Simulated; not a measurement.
Debugging a single point in a Gaussian basis of CH4BFN2, SMILES NC=NBF (the DFT code, driven from Python).

The script, `run_energy.py`:
```python
import sys

import dft as az
from ase import Atoms


def main() -> None:
    atoms = Atoms(["N", "C", "N", "B", "F", "H", "H", "H", "H"], positions=[
        [-1.4652, 0.09, 1.1348],
        [-0.4168, -0.3086, 0.3315],
        [0.2819, 0.5599, -0.3156],
        [1.579, 0.1639, -1.1674],
        [2.2781, 1.1592, -1.8628],
        [-1.7435, 1.1667, 1.1977],
        [-2.0731, -0.5591, 1.6378],
        [-0.1598, -1.3505, 0.2654],
        [1.8079, -0.9678, -1.2384],
    ])
    system = az.Crystal.molecule_from_ase(atoms)

    calc = (
        system
        .basis(gaussian="6-31G*")
        .functional("b3lyp")
    )
    try:
        report = calc.run(threads=1, backend="cpu").report
    except az.DftError as error:
        sys.exit(f"{type(error).__name__}: {error}")

    print(f"E = {report['free_energy_ev']:.6f} eV = {report['free_energy_ev'] / 27.211386246:.7f} Ha")
    print("converged:", report["converged"], " doubts:", report["published_state_doubts"] or "none")


if __name__ == "__main__":
    main()
```

```console
$ python run_energy.py
Traceback (most recent call last):
  File "run_energy.py", line 36, in <module>
    main()
    ~~~~^^
  File "run_energy.py", line 23, in main
    .basis(gaussian="6-31G*")
     ^^^^^
AttributeError: 'Crystal' object has no attribute 'basis'
```

Find the fault and give the corrected script.

The fault: settings are called on the crystal, without .calculation(). Mended:

```diff
--- before
+++ after
@@ -21,3 +21,3 @@
     calc = (
-        system
+        system.calculation()
         .basis(gaussian="6-31G*")
```

After the fix:

`python run_energy.py` gives:
```text
E = -7476.293993 eV = -274.7487366 Ha
converged: True  doubts: none
```

Reading the output:
- Total energies depend on the basis set; only differences at equal settings carry meaning.
- The geometry is a force-field or estimated start, not a minimum of this method, and the basis set is short of its limit.
- b3lyp holds the VWN-RPA fit, as in Gaussian; the form of ORCA and Turbomole is b3lyp5.
- It ran for 2.6 s on 1 thread of Arm Neoverse V1, with other jobs on the host, peak memory 0.22 GiB.

(Lines on the test bed's own set-up are left out of the output.)
